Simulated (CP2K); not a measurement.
# CH5B2N (SMILES NB1BC1): GFN1-xTB

Aim: the vertical electron affinity of CH5B2N at GFN1-xTB, from 2 runs. 

Program for the calculation: CP2K 2026.2.

4 further runs of the same task are left out: 4 set aside as unsound or not needed.

## 1. Starting point

The species is CH5B2N (9 atoms), meant as a singlet with charge 0. SMILES: `NB1BC1`. The shape is that of a GFN2-xTB optimisation.

Bond lengths: N1–B2 1.381 Å, B2–B3 1.550 Å, B2–C4 1.622 Å, B3–C4 1.539 Å, N1–H5 1.007 Å, N1–H6 1.008 Å, B3–H7 1.166 Å, C4–H8 1.085 Å, C4–H9 1.086 Å. Some angles: N1–B2–B3 168.8°, N1–B2–C4 130.5°, B3–B2–C4 58.0°, B2–B3–C4 63.3°, B2–C4–B3 58.7°, B2–N1–H5 123.9°, B2–N1–H6 124.1°, B2–B3–H7 150.1°, C4–B3–H7 128.2°, B2–C4–H8 101.5°.

## 2. Energy and forces at GFN1-xTB

File molecule.xyz:

```xyz
9

N     -0.623030     1.227390    -0.940240
B      0.202930     0.282530    -0.364260
B      1.209190    -0.840280    -0.002640
C     -0.081120    -0.774080     0.832740
H     -0.488690     1.600580    -1.866250
H     -1.440490     1.611660    -0.491870
H      2.273100    -1.172960     0.338210
H     -1.077300    -1.123800     0.581830
H      0.025400    -0.811050     1.912470
```

File molecule.inp:

```
&global
  project molecule
  run_type ENERGY_FORCE
  print_level MEDIUM
&end

&force_eval
  method QS
  &dft
    &qs
      method XTB
      eps_default 1.0E-10
      &xtb
        gfn_type TBLITE
        &tblite
          method GFN1
        &end
        check_atomic_charges F
      &end
    &end
    &poisson
      periodic NONE
      poisson_solver ANALYTIC
    &end
    &scf
      scf_guess ATOMIC
      eps_scf 1.0E-06
      max_scf 150
      added_mos 4
      &diagonalization
        algorithm STANDARD
      &end
      &mixing
        method DIRECT_P_MIXING
        alpha 0.4
      &end
    &end
    &print
      &moments
        periodic F
        reference COM
        max_moment 1
      &end
      &mo ON
        energies T
        occupation_numbers T
        ndigits 6
        &each
          qs_scf 0
        &end
        add_last NUMERIC
      &end
      &hirshfeld OFF
      &end
    &end
  &end
  &subsys
    &cell
      abc 19.7 18.8 19.8
      periodic NONE
    &end
    &topology
      coord_file_name molecule.xyz
      coord_file_format XYZ
      &center_coordinates
      &end
    &end
  &end
  &print
    &forces ON
    &end
  &end
&end
```

Command:

```bash
$ OMP_NUM_THREADS=1 cp2k.psmp molecule.inp > molecule.out
```

Standard output:

```text
CP2K| version string:                                       CP2K version 2026.2
[...]
 GLOBAL| Method name                                                        CP2K
[...]
 GLOBAL| Run type                                                   ENERGY_FORCE
[...]
                             - Atoms:                                          9
[...]
                             - Spherical basis functions:                     26
[...]
 Number of electrons:                                                         20
[...]
  *** SCF run converged in    10 steps ***
[...]
  Fermi energy:                                                -0.30480902175120
[...]
 TB_DIPOLE| Moment [Debye]         -1.07446215       1.48906524      -1.20770507
 TB_DIPOLE| Derivative [a.u.]       0.00000000       0.00000000       0.00000000
[...]
 ENERGY| Total FORCE_EVAL ( QS ) energy [hartree]            -10.779260890120486
 FORCES| Atomic forces [hartree/bohr]
 FORCES|   Atom     x               y               z               |f|
 FORCES|      1 -7.73100587E-03  6.55148163E-03 -5.66008091E-03   1.16071908E-02
 FORCES|      2  7.40340106E-03  4.92113980E-03 -3.11009293E-03   9.41810184E-03
 FORCES|      3 -3.25959470E-03 -2.57559649E-03 -5.34143097E-03   6.76679686E-03
 FORCES|      4 -5.22447725E-03 -4.07329728E-03  9.95828442E-03   1.19605327E-02
 FORCES|      5  2.02957760E-03 -2.34828131E-03  2.30358900E-03   3.86524678E-03
 FORCES|      6  3.06056668E-03 -2.43927337E-03  6.73536629E-04   3.97124345E-03
 FORCES|      7  4.99611030E-03  1.47595384E-03  3.38932850E-04   5.22057787E-03
 FORCES|      8 -1.18179190E-03 -9.06173642E-04 -1.30354117E-03   1.97914182E-03
 FORCES|      9 -9.27859069E-05 -6.05953176E-04  2.14080309E-03   2.22684223E-03
 FORCES| Sum     7.07170867E-17 -4.17417836E-17  8.02309608E-17
 FORCES| Total atomic force                                       1.14805444E-16
[...]
```

It took 0.24 s on 1 thread of Arm Neoverse V2, shared host.

## 3. The doublet anion

molecule.xyz is that of step 2.

File job.inp:

```
&GLOBAL
 PROJECT job
 RUN_TYPE ENERGY_FORCE
 PRINT_LEVEL MEDIUM
&END GLOBAL
&FORCE_EVAL
 METHOD Quickstep
 &DFT
  CHARGE -1
  MULTIPLICITY 2
  SPIN_POLARIZED T
  &QS
   METHOD XTB
   EPS_DEFAULT 1.0E-10
   &XTB
    GFN_TYPE TBLITE
    &TBLITE
     METHOD GFN1
    &END TBLITE
    CHECK_ATOMIC_CHARGES F
   &END XTB
  &END QS
  ! cluster boundary conditions
  &POISSON
   PERIODIC NONE
   POISSON_SOLVER ANALYTIC
  &END POISSON
  ! self-consistent field
  &SCF
   SCF_GUESS ATOMIC
   EPS_SCF 1.0E-06
   MAX_SCF 150
   ADDED_MOS 8
   &DIAGONALIZATION
    ALGORITHM STANDARD
   &END DIAGONALIZATION
   &MIXING
    METHOD DIRECT_P_MIXING
    ALPHA 0.4
   &END MIXING
   &SMEAR ON
    METHOD FERMI_DIRAC
    ELECTRONIC_TEMPERATURE [K] 300
   &END SMEAR
  &END SCF
  &PRINT
   &MOMENTS
    PERIODIC F
    REFERENCE COM
    MAX_MOMENT 1
   &END MOMENTS
   &MO ON
    ENERGIES T
    OCCUPATION_NUMBERS T
    NDIGITS 6
    &EACH
     QS_SCF 0
    &END EACH
    ADD_LAST NUMERIC
   &END MO
   &HIRSHFELD OFF
   &END HIRSHFELD
  &END PRINT
 &END DFT
 ! structure
 &SUBSYS
  ! box in angstrom
  &CELL
   ABC [angstrom] 19.7 18.8 19.8
   PERIODIC NONE
  &END CELL
  &TOPOLOGY
   COORD_FILE_NAME molecule.xyz
   COORD_FILE_FORMAT XYZ
   &CENTER_COORDINATES
   &END CENTER_COORDINATES
  &END TOPOLOGY
 &END SUBSYS
 &PRINT
  &FORCES ON
  &END FORCES
 &END PRINT
&END FORCE_EVAL
```

Command:

```bash
$ OMP_NUM_THREADS=1 cp2k.psmp -i job.inp > job.out 2>&1
```

Standard output:

```text
CP2K| version string:                                       CP2K version 2026.2
[...]
 GLOBAL| Method name                                                        CP2K
[...]
 GLOBAL| Run type                                                   ENERGY_FORCE
[...]
                             - Atoms:                                          9
[...]
                             - Spherical basis functions:                     26
[...]
 Number of electrons:                                                         11
[...]
  *** SCF run converged in    12 steps ***
[...]
  Fermi energy:                                                -0.03098271778979
[...]
 TB_DIPOLE| Moment [Debye]         -2.73171641       3.22426134      -1.72277458
 TB_DIPOLE| Derivative [a.u.]       0.00000000       0.00000000       0.00000000
[...]
 ENERGY| Total FORCE_EVAL ( QS ) energy [hartree]            -10.931705805709990
 FORCES| Atomic forces [hartree/bohr]
 FORCES|   Atom     x               y               z               |f|
 FORCES|      1 -3.30632201E-02  3.68045361E-02 -2.35895966E-02   5.48107605E-02
 FORCES|      2  5.89782385E-02 -2.57852730E-02  2.72249790E-02   6.98892868E-02
 FORCES|      3  5.98630812E-03  3.75763756E-03 -4.41399638E-02   4.47022609E-02
 FORCES|      4 -3.62375489E-02  6.83773056E-04  2.51855505E-02   4.41354670E-02
 FORCES|      5  3.04114515E-03 -9.45390162E-04  2.41459954E-03   3.99657570E-03
 FORCES|      6  1.19579825E-03 -4.04343380E-03  2.79293684E-05   4.21664208E-03
 FORCES|      7  9.55089442E-03 -1.06910658E-03  4.00917158E-04   9.61890366E-03
 FORCES|      8 -4.93101357E-03 -2.17278886E-02 -4.58278686E-05   2.22804430E-02
 FORCES|      9 -4.52060199E-03  1.23251454E-02  1.25214126E-02   1.81419631E-02
 FORCES| Sum     1.14491749E-16  6.76542156E-17 -1.38777878E-17
 FORCES| Total atomic force                                       1.33708813E-16
[...]
```

Run time: 0.24 s. Hardware: 1 thread of Arm Neoverse V2, shared host.

## 4. Outcome

Level: GFN1-xTB.

| quantity | value |
| --- | --- |
| singlet CH5B2N: total energy | -10.77926 Eh |
| singlet CH5B2N: dipole moment (from atomic charges alone) | 2.20 D |
| singlet CH5B2N: HOMO energy | -10.26 eV |
| singlet CH5B2N: LUMO energy | -7.40 eV |
| singlet CH5B2N: HOMO–LUMO gap | 2.86 eV |
| singlet CH5B2N: largest force on an atom | 0.615 eV/Å |
| doublet anion: total energy | -10.93171 Eh |
| doublet anion: HOMO energy (highest over α and β) | -1.05 eV |
| doublet anion: LUMO energy (lowest over α and β) | -0.63 eV |
| doublet anion: largest force on an atom | 3.594 eV/Å |
| vertical electron affinity (to the doublet anion) | 4.148 eV |

At fixed nuclei the extra electron is bound by 4.15 eV (400 kJ/mol). The largest force (singlet CH5B2N) is 0.62 eV/Å: the shape isn't a stationary point for this species at this level. A minimal valence basis can't be trusted even for the sign of an electron affinity. xTB total energies overstate such differences by several eV unless an empirical shift is taken off; none is applied here. The dipole (singlet CH5B2N) comes from point charges on the atoms alone, without atomic dipoles, so it is partial.
